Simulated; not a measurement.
# C₂H₆BN: geometry optimisation

The task: find the minimum of C₂H₆BN nearest to the start.

Computed with an electronic-structure code. Level: RKS B3LYP-D4/def2-SVP.

## (1) Starting geometry

SMILES `B1CCN1`, 10 atoms, charge 0, spin multiplicity 1.

Atoms are counted from 1 here; the program's logs count them from 0.

Bond lengths: B1–C2 1.608 Å, B1–N4 1.407 Å, B1–H5 1.215 Å, C2–C3 1.561 Å, C2–H6 1.109 Å, C2–H7 1.109 Å, C3–N4 1.469 Å, C3–H8 1.114 Å, C3–H9 1.114 Å, N4–H10 1.022 Å. Angles: C2–B1–N4 91.0°, C2–B1–H5 138.8°, N4–B1–H5 130.3°, B1–C2–C3 83.7°, B1–C2–H6 117.2°, B1–C2–H7 117.1°, C3–C2–H6 114.5°, C3–C2–H7 114.5°, H6–C2–H7 108.3°, C2–C3–N4 90.6°, C2–C3–H8 115.0°, C2–C3–H9 115.0°, N4–C3–H8 113.8°, N4–C3–H9 113.8°, H8–C3–H9 108.0°, B1–N4–C3 94.7°, B1–N4–H10 138.7°, C3–N4–H10 126.7°.

Coordinates:

```csv
atom,x (Å),y (Å),z (Å)
B1,-0.2012,0.7100,-0.9454
C2,0.1501,0.7933,0.6219
C3,0.1257,-0.7648,0.5350
N4,-0.1948,-0.6963,-0.8965
H5,-0.4075,1.4626,-1.8767
H6,-0.6195,1.2288,1.2904
H7,1.1340,1.2231,0.8976
H8,-0.6616,-1.2580,1.1493
H9,1.0968,-1.2634,0.7555
H10,-0.3388,-1.4868,-1.5281
```

## (2) Relaxation

The input, input.yaml:

```yaml
crystal:
  periodic: [false, false, false]
  atoms:
    - { symbol: B, position_ang: [-0.201206, 0.710038, -0.945377] }
    - { symbol: C, position_ang: [0.150079, 0.79327, 0.621869] }
    - { symbol: C, position_ang: [0.125674, -0.764766, 0.535022] }
    - { symbol: "N", position_ang: [-0.194781, -0.696255, -0.896478] }
    - { symbol: H, position_ang: [-0.407533, 1.462591, -1.876714] }
    - { symbol: H, position_ang: [-0.619531, 1.22883, 1.29036] }
    - { symbol: H, position_ang: [1.134001, 1.223134, 0.897586] }
    - { symbol: H, position_ang: [-0.661626, -1.257987, 1.149271] }
    - { symbol: H, position_ang: [1.096844, -1.263368, 0.755525] }
    - { symbol: H, position_ang: [-0.338821, -1.486787, -1.528064] }
basis:
  gaussian: { orbitals: def2-SVP }
hamiltonian:
  xc: { name: B3LYP }
  dispersion: d4
output:
  forces: true
relax:
  f_tol: 0.003
  max_steps: 120
```

On the command line:

```console
$ dft run input.yaml --threads 1 --pin off --max-ram 2560MiB --backend cpu --events-out ev --progress --plain --runs-dir out
```

The program printed:

```text
Warning: RAYON_NUM_THREADS=1 ignored (pool sized by the plan → 1); use --threads N
The last accepted step is kept in <dir> (removed where the run ends without a failure and the disk answers)
Engine: dft, aarch64-unknown-linux-gnu
Functional definition: B3LYP
  parameter a0 = 0.2
  parameter ax = 0.72
  parameter ac = 0.81
  exchange = (1 - a0 - ax)*slater_x + ax*b88_x + a0*exact_x
  correlation = (1 - ac)*vwn_rpa_c + ac*lyp_c
991 factors; integrals over basis functions are off by at most 3.6e-4 eV
mean field evaluation 1: about -4327.5363 eV, gradient 5.7e1 eV
mean field evaluation 2: about -4318.1285 eV, gradient 8.5e1 eV
mean field evaluation 4: about -4335.1858 eV, gradient 5.1e0 eV
mean field evaluation 8: about -4335.2450 eV, gradient 3.9e-2 eV
mean field -4335.24505040 eV, -159.3173170674 hartree, gradient 2.6e-5 eV, S^2 0.000000; 0 other end points of the search recorded, 0 dependent functions left out
the calculation of the forces begins
reference -4335.24527612 eV, -159.3173253627 hartree; 15, 15 occupied and 71, 71 virtual orbitals, 991 factors
relax step   1: F+E_penalty+E_count = -4335.49665973 eV  Δ(F+E_penalty+E_count) = +0.000e0 eV  max|allowed force component| = 2.770e-1 eV/Å  Δτ_max = 0.0000 Å  (23 SCF iters, accepted)
these checks for a lower state are left out or cut short: starts, cluster_reference, orbital_swaps, neighbouring_geometries, increment
991 factors; integrals over basis functions are off by at most 3.5e-4 eV
mean field evaluation 16: about -4335.2504 eV, gradient 8.8e-4 eV
mean field -4335.25208024 eV, -159.3175754093 hartree, gradient 3.5e-5 eV, S^2 0.000000; 0 other end points of the search recorded, 0 dependent functions left out
the calculation of the forces begins
reference -4335.25230561 eV, -159.3175836916 hartree; 15, 15 occupied and 71, 71 virtual orbitals, 991 factors
relax step   2: F+E_penalty+E_count = -4335.50397296 eV  Δ(F+E_penalty+E_count) = -7.313e-3 eV  max|allowed force component| = 8.688e-2 eV/Å  Δτ_max = 0.0098 Å  (25 SCF iters, accepted)
these checks for a lower state are left out or cut short: starts, cluster_reference, orbital_swaps, neighbouring_geometries, increment
991 factors; integrals over basis functions are off by at most 3.5e-4 eV
mean field -4335.25266033 eV, -159.3175967272 hartree, gradient 2.0e-5 eV, S^2 0.000000; 0 other end points of the search recorded, 0 dependent functions left out
the calculation of the forces begins
reference -4335.25288561 eV, -159.3176050061 hartree; 15, 15 occupied and 71, 71 virtual orbitals, 991 factors
relax step   3: F+E_penalty+E_count = -4335.50466942 eV  Δ(F+E_penalty+E_count) = -6.965e-4 eV  max|allowed force component| = 1.053e-2 eV/Å  Δτ_max = 0.0048 Å  (22 SCF iters, accepted)
these checks for a lower state are left out or cut short: starts, cluster_reference, orbital_swaps, neighbouring_geometries, increment
991 factors; integrals over basis functions are off by at most 3.5e-4 eV
mean field -4335.25266866 eV, -159.3175970334 hartree, gradient 2.1e-5 eV, S^2 0.000000; 0 other end points of the search recorded, 0 dependent functions left out
the calculation of the forces begins
reference -4335.25289395 eV, -159.3176053126 hartree; 15, 15 occupied and 71, 71 virtual orbitals, 991 factors
relax step   4: F+E_penalty+E_count = -4335.50467617 eV  Δ(F+E_penalty+E_count) = -6.750e-6 eV  max|allowed force component| = 5.533e-3 eV/Å  Δτ_max = 0.0003 Å  (17 SCF iters, accepted)
these checks for a lower state are left out or cut short: starts, cluster_reference, orbital_swaps, neighbouring_geometries, increment
991 factors; integrals over basis functions are off by at most 3.5e-4 eV
mean field evaluation 32: about -4335.2527 eV, gradient 1.7e-5 eV
mean field -4335.25267581 eV, -159.3175972964 hartree, gradient 1.8e-5 eV, S^2 0.000000; 0 other end points of the search recorded, 0 dependent functions left out
the calculation of the forces begins
reference -4335.25290111 eV, -159.3176055760 hartree; 15, 15 occupied and 71, 71 virtual orbitals, 991 factors
relax step   5: F+E_penalty+E_count = -4335.50467869 eV  Δ(F+E_penalty+E_count) = -2.524e-6 eV  max|allowed force component| = 1.708e-3 eV/Å  Δτ_max = 0.0006 Å  (17 SCF iters, accepted)
991 factors; integrals over basis functions are off by at most 3.5e-4 eV
mean field -4335.25267581 eV, -159.3175972964 hartree, gradient 1.8e-5 eV, S^2 0.000000; 1 other end points of the search recorded, 0 dependent functions left out
the calculation of the forces begins
reference -4335.25290111 eV, -159.3176055760 hartree; 15, 15 occupied and 71, 71 virtual orbitals, 991 factors
Total energy: -4335.50490399 eV, -159.3268665110 hartree
Atom 0 at    -0.200996     0.704833    -0.944126 Å, force     0.000166    -0.000222     0.000794 eV/Å
Atom 1 at     0.149750     0.793349     0.620395 Å, force    -0.000283     0.000204    -0.001391 eV/Å
Atom 2 at     0.125889    -0.764773     0.535958 Å, force    -0.000000    -0.000782     0.000221 eV/Å
Atom 3 at    -0.194367    -0.693860    -0.894713 Å, force    -0.000122     0.001708    -0.000564 eV/Å
Atom 4 at    -0.405133     1.452924    -1.866043 Å, force     0.000037    -0.000205     0.000206 eV/Å
Atom 5 at    -0.615466     1.224918     1.284504 Å, force    -0.000008    -0.000042     0.000123 eV/Å
Atom 6 at     1.127757     1.219369     0.893989 Å, force     0.000117     0.000021     0.000147 eV/Å
Atom 7 at    -0.656980    -1.253164     1.144190 Å, force    -0.000110    -0.000037     0.000235 eV/Å
Atom 8 at     1.090445    -1.258725     0.752754 Å, force     0.000180     0.000015     0.000162 eV/Å
Atom 9 at    -0.337798    -1.476169    -1.523909 Å, force     0.000023    -0.000660     0.000067 eV/Å
Dipole moment:     0.010020    -0.318982     0.049253 e Å
```

Wall time 18 s (1 thread of Arm Neoverse V1, shared host); peak memory 0.16 GiB.

The steps of the relaxation:

| step | energy from step 1 (eV) | largest force component (eV/Å) |
| --- | --- | --- |
| 1 | 0.0000 | 0.2770 |
| 2 | -0.0073 | 0.0869 |
| 3 | -0.0080 | 0.0105 |
| 4 | -0.0080 | 0.0055 |
| 5 | -0.0080 | 0.0017 |

Bonds that changed most:

```
  bond  before (Å)  after (Å)  change (Å)
 B1–H5       1.215      1.205      -0.010
 C3–H8       1.114      1.105      -0.009
 C3–H9       1.114      1.105      -0.009
N4–H10       1.022      1.014      -0.008
 B1–N4       1.407      1.400      -0.008
 C2–H7       1.109      1.101      -0.007
 C2–H6       1.109      1.101      -0.007
 B1–C2       1.608      1.606      -0.002
```

## (3) Summary of results

| quantity | value |
| --- | --- |
| energy gained | 0.0080 eV |
| root mean square move | 0.008 Å |
| dipole moment | 1.55 D |

Bond lengths: B1–C2 1.606 Å, B1–N4 1.400 Å, B1–H5 1.205 Å, C2–C3 1.561 Å, C2–H6 1.101 Å, C2–H7 1.101 Å, C3–N4 1.468 Å, C3–H8 1.105 Å, C3–H9 1.105 Å, N4–H10 1.014 Å. Angles: C2–B1–N4 91.1°, C2–B1–H5 138.5°, N4–B1–H5 130.4°, B1–C2–C3 83.6°, B1–C2–H6 117.2°, B1–C2–H7 117.2°, C3–C2–H6 114.4°, C3–C2–H7 114.4°, H6–C2–H7 108.4°, C2–C3–N4 90.4°, C2–C3–H8 115.0°, C2–C3–H9 115.0°, N4–C3–H8 113.8°, N4–C3–H9 113.8°, H8–C3–H9 108.2°, B1–N4–C3 94.8°, B1–N4–H10 138.4°, C3–N4–H10 126.8°. No frequencies were computed here.
